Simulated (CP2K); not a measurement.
**C3H7Br (1-bromopropane): HF/def2-SVP**

Aim: the energy change on altering one bond length of C3H7Br (1-bromopropane) at HF/def2-SVP, from 2 runs. 

The calculation is run with CP2K 2026.2.

## (1) The structure to begin with

C3H7Br: 11 atoms, total charge 0, spin state singlet. SMILES: `CCCBr`. The coordinates come from a PBE0-D4/def2-TZVP relaxation. This is one conformer, not always the lowest.

Bond lengths: C1–C2 1.517 Å, C2–C3 1.510 Å, C3–Br4 1.953 Å, C1–H5 1.092 Å, C1–H6 1.092 Å, C1–H7 1.093 Å, C2–H8 1.094 Å, C2–H9 1.098 Å, C3–H10 1.089 Å, C3–H11 1.088 Å. Some angles: C1–C2–C3 114.2°, C2–C3–Br4 112.5°, C1–C2–H8 110.4°, C1–C2–H9 109.7°, C3–C2–H8 109.3°, C3–C2–H9 106.4°, C2–C1–H5 111.0°, C2–C1–H6 110.9°, C2–C1–H7 111.1°, C2–C3–H10 112.1°.

## (2) A single-point energy at HF/def2-SVP

The input, molecule.xyz:

```xyz
11

C     -0.555400     1.176300     0.174600
C     -0.232700    -0.258200     0.548300
C      0.751200    -0.933400    -0.376500
Br     0.042600    -1.165200    -2.181600
H     -1.020500     1.228900    -0.811600
H     -1.242800     1.621500     0.896400
H      0.349400     1.789900     0.151000
H     -1.148000    -0.854800     0.598800
H      0.212600    -0.288200     1.551000
H      1.664500    -0.352300    -0.499500
H      1.004600    -1.937400    -0.042700
```

The input, calc.inp:

```
&GLOBAL
    PROJECT calc
    RUN_TYPE ENERGY
    PRINT_LEVEL MEDIUM
&END GLOBAL

&FORCE_EVAL
    METHOD QUICKSTEP
    &DFT
        BASIS_SET_FILE_NAME ./def2_svp.basis
        POTENTIAL_FILE_NAME POTENTIAL
        ! Quickstep
        &QS
            METHOD GAPW
            EPS_DEFAULT 1.0E-10
        &END QS
        ! plane-wave cutoff in Ry
        &MGRID
            CUTOFF 280
            REL_CUTOFF 50
            NGRIDS 4
        &END MGRID
        &POISSON
            PERIODIC NONE
            POISSON_SOLVER MULTIPOLE
        &END POISSON
        ! SCF settings
        &SCF
            SCF_GUESS ATOMIC
            EPS_SCF 1.0E-07
            MAX_SCF 80
            ADDED_MOS 10
            &DIAGONALIZATION
                ALGORITHM STANDARD
            &END DIAGONALIZATION
            &MIXING
                METHOD DIRECT_P_MIXING
                ALPHA 0.4
            &END MIXING
        &END SCF
        &XC
            &XC_FUNCTIONAL NONE
            &END XC_FUNCTIONAL
            ! exact exchange
            &HF
                FRACTION 1
                &SCREENING
                    EPS_SCHWARZ 1.0E-10
                &END SCREENING
                &MEMORY
                    MAX_MEMORY 1050
                &END MEMORY
            &END HF
        &END XC
        &PRINT
            &MOMENTS
                PERIODIC F
                REFERENCE COM
                MAX_MOMENT 1
            &END MOMENTS
            &MO ON
                ENERGIES T
                OCCUPATION_NUMBERS T
                NDIGITS 6
                &EACH
                    QS_SCF 0
                &END EACH
                ADD_LAST NUMERIC
            &END MO
            &LOWDIN ON
            &END LOWDIN
            &HIRSHFELD OFF
            &END HIRSHFELD
        &END PRINT
    &END DFT
    &SUBSYS
        &CELL
            ABC 9.9 10.7 10.7
            PERIODIC NONE
        &END CELL
        &TOPOLOGY
            COORD_FILE_NAME molecule.xyz
            COORD_FILE_FORMAT XYZ
            &CENTER_COORDINATES
            &END CENTER_COORDINATES
        &END TOPOLOGY
        &KIND C
            BASIS_SET def2-SVP
            POTENTIAL ALL
            LEBEDEV_GRID 194
            RADIAL_GRID 100
        &END KIND
        &KIND Br
            BASIS_SET def2-SVP
            POTENTIAL ALL
            LEBEDEV_GRID 194
            RADIAL_GRID 100
        &END KIND
        &KIND H
            BASIS_SET def2-SVP
            POTENTIAL ALL
            LEBEDEV_GRID 194
            RADIAL_GRID 100
        &END KIND
    &END SUBSYS
&END FORCE_EVAL
```

Command:

```bash
$ OMP_NUM_THREADS=1 cp2k.psmp -i calc.inp > calc.out 2>&1
```

Log:

```text
CP2K| version string:                                       CP2K version 2026.2
[...]
 GLOBAL| Method name                                                        CP2K
[...]
 GLOBAL| Run type                                                         ENERGY
[...]
 DFT| Spin restricted Kohn-Sham (RKS) calculation                            RKS
 DFT| Multiplicity                                                             1
[...]
 DFT| Charge                                                                   0
[...]
 QS| Method:                                                                GAPW
[...]
 QS| Density cutoff [a.u.]:                                                140.0
[...]
 QS| Relative density cutoff [a.u.]:                                        25.0
[...]
                             - Atoms:                                         11
[...]
                             - Spherical basis functions:                    109
[...]
 Number of electrons:                                                         60
[...]
     1 P_Mix/Diag. 0.40E+00    5.4     0.44358037     -2691.0300047205 -2.69E+03
[...]
    16 DIIS/Diag.  0.10E-06    0.5     0.00000009     -2689.7003274811 -2.73E-12
  *** SCF run converged in    16 steps ***
[...]
  Overlap energy of the core charge distribution:               0.00000606832390
  Self energy of the core charge distribution:               -788.34379741524094
  Core Hamiltonian energy:                                  -2093.90216745327962
  Hartree energy:                                             179.79009095957781
  Exchange-correlation energy:                                  0.00000000000000
  Hartree-Fock Exchange energy:                              -107.70968257747370
[...]
                     Mulliken Population Analysis
 #  Atom  Element  Kind  Atomic population                           Net charge
       1     C        1          6.048142                             -0.048142
       2     C        1          6.084461                             -0.084461
       3     C        1          6.048472                             -0.048472
       4     Br       2         35.204925                             -0.204925
       5     H        3          0.948189                              0.051811
       6     H        3          0.960199                              0.039801
       7     H        3          0.972099                              0.027901
       8     H        3          0.951315                              0.048685
       9     H        3          0.955196                              0.044804
      10     H        3          0.915955                              0.084045
      11     H        3          0.911048                              0.088952
 # Total charge                             60.000000                 -0.000000
[...]
  Dipole moment [Debye]
    X=  0.6086894E+00 Y=  0.4176202E+00 Z=  0.2186317E+01  Total=      2.3075727
 ENERGY| Total FORCE_EVAL ( QS ) energy [hartree]          -2689.700327481125441
[...]
```

Wall time 14 s (1 thread of Arm Neoverse V2, shared host); peak memory 0.6 GiB.

## (3) The distorted shape

The input, mol.inp:

```
&global
  project_name mol
  run_type ENERGY
  print_level MEDIUM
&end global

&force_eval
  method Quickstep
  &dft
    basis_set_file_name ./def2_svp.basis
    potential_file_name POTENTIAL
    charge 0
    multiplicity 1
    # Quickstep
    &qs
      method GAPW
      eps_default 1.0E-10
    &end qs
    # real-space grids
    &mgrid
      cutoff 280
      rel_cutoff 50
      ngrids 4
    &end mgrid
    # no periodic images
    &poisson
      periodic NONE
      poisson_solver MULTIPOLE
    &end poisson
    # SCF settings
    &scf
      scf_guess ATOMIC
      eps_scf 1.0E-07
      max_scf 80
      added_mos 5
      &diagonalization
        algorithm STANDARD
      &end diagonalization
      &mixing
        method DIRECT_P_MIXING
        alpha 0.4
      &end mixing
    &end scf
    # exchange and correlation
    &xc
      &xc_functional NONE
      &end xc_functional
      # exact exchange
      &hf
        fraction 1
        &screening
          eps_schwarz 1.0E-10
          screen_on_initial_p F
        &end screening
        &interaction_potential
          potential_type COULOMB
        &end interaction_potential
        &memory
          max_memory 1050
        &end memory
      &end hf
    &end xc
    &print
      &moments
        periodic F
        reference COM
        max_moment 1
      &end moments
      &mo ON
        energies T
        occupation_numbers T
        ndigits 6
        &each
          qs_scf 0
        &end each
        add_last NUMERIC
      &end mo
      &lowdin ON
      &end lowdin
      &hirshfeld OFF
      &end hirshfeld
    &end print
  &end dft
  &subsys
    # box in angstrom
    &cell
      abc [angstrom] 11.1 11.5 11.8
      periodic NONE
    &end cell
    &coord
      UNIT bohr
      C     -3.2807762     3.7540581     2.4271453
      C     -2.6709616     1.0432460     3.1333360
      C      1.4195623    -1.7638704    -0.7114819
      Br     0.0805023    -2.2019089    -4.1226265
      H     -4.1596878     3.8534577     0.5634974
      H     -4.5797739     4.5953642     3.7911497
      H     -1.5709520     4.9135941     2.3825478
      H     -4.4006279    -0.0841646     3.2287672
      H     -1.8294665     0.9865542     5.0281644
      H      3.1454491    -0.6657505    -0.9439182
      H      1.8984189    -3.6611554    -0.0806913
    &end coord
    &topology
      &center_coordinates
      &end center_coordinates
    &end topology
    &kind C
      basis_set def2-SVP
      potential ALL
      lebedev_grid 194
      radial_grid 100
    &end kind
    &kind Br
      basis_set def2-SVP
      potential ALL
      lebedev_grid 194
      radial_grid 100
    &end kind
    &kind H
      basis_set def2-SVP
      potential ALL
      lebedev_grid 194
      radial_grid 100
    &end kind
  &end subsys
&end force_eval
```

Command:

```bash
$ OMP_NUM_THREADS=1 cp2k.psmp -i mol.inp > mol.out 2>&1
```

Log, cut to the lines that bear on the results:

```text
CP2K| version string:                                       CP2K version 2026.2
[...]
 GLOBAL| Method name                                                        CP2K
[...]
 GLOBAL| Run type                                                         ENERGY
[...]
 DFT| Spin restricted Kohn-Sham (RKS) calculation                            RKS
 DFT| Multiplicity                                                             1
[...]
 DFT| Charge                                                                   0
[...]
 QS| Method:                                                                GAPW
[...]
 QS| Density cutoff [a.u.]:                                                140.0
[...]
 QS| Relative density cutoff [a.u.]:                                        25.0
[...]
                             - Atoms:                                         11
[...]
                             - Spherical basis functions:                    109
[...]
 Number of electrons:                                                         60
[...]
     1 P_Mix/Diag. 0.40E+00    4.5     0.43694503     -2690.1688287250 -2.69E+03
[...]
    20 DIIS/Diag.  0.79E-07    0.6     0.00000005     -2689.4563446063  3.64E-12
  *** SCF run converged in    20 steps ***
[...]
  Overlap energy of the core charge distribution:               0.00000597579060
  Self energy of the core charge distribution:               -788.34379741524094
  Core Hamiltonian energy:                                  -2094.49280495481889
  Hartree energy:                                             180.40740002088498
  Exchange-correlation energy:                                  0.00000000000000
  Hartree-Fock Exchange energy:                              -107.39649499825654
[...]
                     Mulliken Population Analysis
 #  Atom  Element  Kind  Atomic population                           Net charge
       1     C        1          6.115800                             -0.115800
       2     C        1          6.029765                             -0.029765
       3     C        1          6.183198                             -0.183198
       4     Br       2         35.210861                             -0.210861
[...]
  Dipole moment [Debye]
    X= -0.1242498E+01 Y=  0.2002803E+01 Z=  0.3702648E+01  Total=      4.3891488
 ENERGY| Total FORCE_EVAL ( QS ) energy [hartree]          -2689.456344606272978
[...]
```

It took 17 s on 1 thread of Arm Neoverse V2, shared host; peak memory 0.75 GiB.

## (4) Summary of results

At HF/def2-SVP:

| quantity | value |
| --- | --- |
| first shape: total energy | -2689.70033 Eh |
| first shape: dipole moment | 2.31 D |
| first shape: HOMO energy | -10.68 eV |
| first shape: LUMO energy | 4.26 eV |
| first shape: HOMO–LUMO gap | 14.94 eV |
| distorted shape: total energy | -2689.45634 Eh |
| distorted shape: dipole moment | 4.39 D |
| distorted shape: HOMO energy | -7.22 eV |
| distorted shape: LUMO energy | -0.49 eV |
| distorted shape: HOMO–LUMO gap | 6.73 eV |
| energy change with the C2–C3 bond stretched from 1.510 to 3.321 Å | 6.639 eV |

In words: One bond (distorted shape) is far stretched, which a spin-restricted single reference describes badly; a broken-symmetry solution may lie lower. With the C2–C3 bond stretched from 1.510 to 3.321 Å the energy rises by 6.64 eV (153 kcal/mol). The first shape isn't relaxed at this level, so the change isn't measured from a minimum. A restricted reference can't describe the breaking bond well at this length.
